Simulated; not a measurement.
Write a Python script for the program through its Python package that makes a relaxed scan of one distance of ClHIn, SMILES [Cl][InH]. Settings (for the species named): B3LYP, def2-SVP basis, multiplicity 2, D3BJ dispersion.

`clhin.xyz`
```text
3

Cl   -1.85010    0.53830   -0.96240
In    0.44900    0.32070    0.28340
H     1.39020   -0.92370    0.66580
```

The script, `clhin.py`:
```python
'''Relaxed scan of one distance in ClHIn.'''

import dft
import numpy as np


def main() -> None:
    clhin = dft.Crystal.molecule_from_extxyz('clhin.xyz')

    base = (
        clhin.calculation()
        .basis(gaussian='def2-SVP')
        .functional('B3LYP', dispersion='d3bj')
        .spin('collinear', total=1)
    )
    symbols = [site.symbol for site in clhin.cartesian_sites]
    pairs = [(0, 1), (1, 2)]
    print('held (A)   E (eV)        ', '  '.join(f'{symbols[i]}{i}-{symbols[j]}{j}' for i, j in pairs))
    for length in [2.41, 2.62, 2.83, 3.15, 3.54]:
        report = base.relax(constraints=[dft.DistanceConstraint((0, 1), at=length)], force_tolerance=0.02, max_steps=60).run(threads=1).report
        xyz = np.array(report['positions_ang'])
        print(f'{length:6.2f} {report["free_energy_ev"]:14.5f}  ', '  '.join(f'{np.linalg.norm(xyz[i] - xyz[j]):.3f}' for i, j in pairs))


if __name__ == '__main__':
    main()
```

```console
$ python clhin.py
held (A)   E (eV)         Cl0-In1  In1-H2
DeckWarning: relax.constraints: the input's atoms, or those drawn, lie off the distances that are held; a relaxation that starts there is brought onto them ahead of its first SCF, by positions alone, an atom by 1.07e-1 Å at the most. With the symmetry detection on, the symmetry is detected on the input's atoms as so brought (as typed, where only the drawn atoms reach the distances), and notices that speak of the structure as typed mean those atoms
  2.41   -17711.50116   2.410  1.809
  2.62   -17711.32498   2.620  1.816
  2.83   -17710.95912   2.830  1.830
  3.15   -17710.37277   3.150  1.840
  3.54   -17709.82942   3.540  1.852
```
(Warnings from the package without file and line, repeats left out.)

Reading the output:
- Total energies depend on the basis set; only differences at equal settings carry meaning.
- The energies are electronic: no zero-point or thermal terms, and the basis set is short of its limit.
- def2 sets replace the cores of elements past krypton by effective core potentials.
- b3lyp holds the VWN-RPA fit, as in Gaussian; the form of ORCA and Turbomole is b3lyp5.
- Hardware and time: 75 s on 1 thread of Arm Neoverse V1, with other jobs on the host, peak memory 0.21 GiB.
